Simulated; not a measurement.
# SrTe: a single-point run

Aim: a sound single-point run of SrTe. The structure is shown as the input types it.

Computed with an electronic-structure code (density functional or hybrid calculation with the settings of its input, plane waves (as first typed), unless a step's input says otherwise).

## (1) Starting point

The structure is cubic, space group Fm-3m (No. 225). The conventional cell has a = 6.706 Å, b = 6.706 Å, c = 6.706 Å, α = 90.00°, β = 90.00°, γ = 90.00°. Sr (site symmetry m-3m) has 6 Te at 3.35 Å as nearest neighbours. Te (site symmetry m-3m) is surrounded by 6 Sr at 3.35 Å.

Structure file:

```
CELL_PARAMETERS angstrom
0.00000 3.35276 3.35276
3.35276 0.00000 3.35276
3.35276 3.35276 0.00000
ATOMIC_POSITIONS crystal
Sr 0.00000 0.00000 0.00000
Te 0.50000 0.50000 0.50000
```

## (2) Input and run

File input.yaml:

```yaml
crystal:
  lattice:
    - [0.0, 3.352758202, 3.352758202]
    - [3.352758202, 0.0, 3.352758202]
    - [3.352758202, 3.352758202, 0.0]
  atoms:
    - { symbol: Sr, position: [0.0, 0.0, 0.0] }
    - { symbol: Te, position: [0.5, 0.5, 0.5] }
kpoints:
  mp_grid: { grid: [4, 4, 4] }
hamiltonian:
  xc: pw91
scf:
  occupations: { method: fixed }
  n_extra_bands: 4
output:
  forces: true
  stress: true
  eigenvalues: true
```

The run is started by

```
$ dft run input.yaml --threads 4 --pin off --max-ram 3686MiB --backend cpu --events-out ev --progress --plain --runs-dir out
```

Q: Will this input give a usable result? If not, why, and what should change?

The run ended at the input check. The line that matters: «line 12 column 7: hamiltonian.xc: unknown variant `pw91`, expected one of `lda`, `lda-pw`, `pw92`, `pbe`, `pbesol`, `rpbe`, `revpbe`, `blyp`, ...»

The suspect setting: hamiltonian.xc is pw91. The functional or method isn't one that the program knows by that name.

Fix: set hamiltonian.xc to pbe. Any name on the list would pass the check; a listed functional of a like name need not be the same functional.

The run behind this (2 atoms in its input) lasted 0.01 s of wall time on 4 threads of Arm Neoverse V2. The host was shared, so the time is rough. The program was a development build.
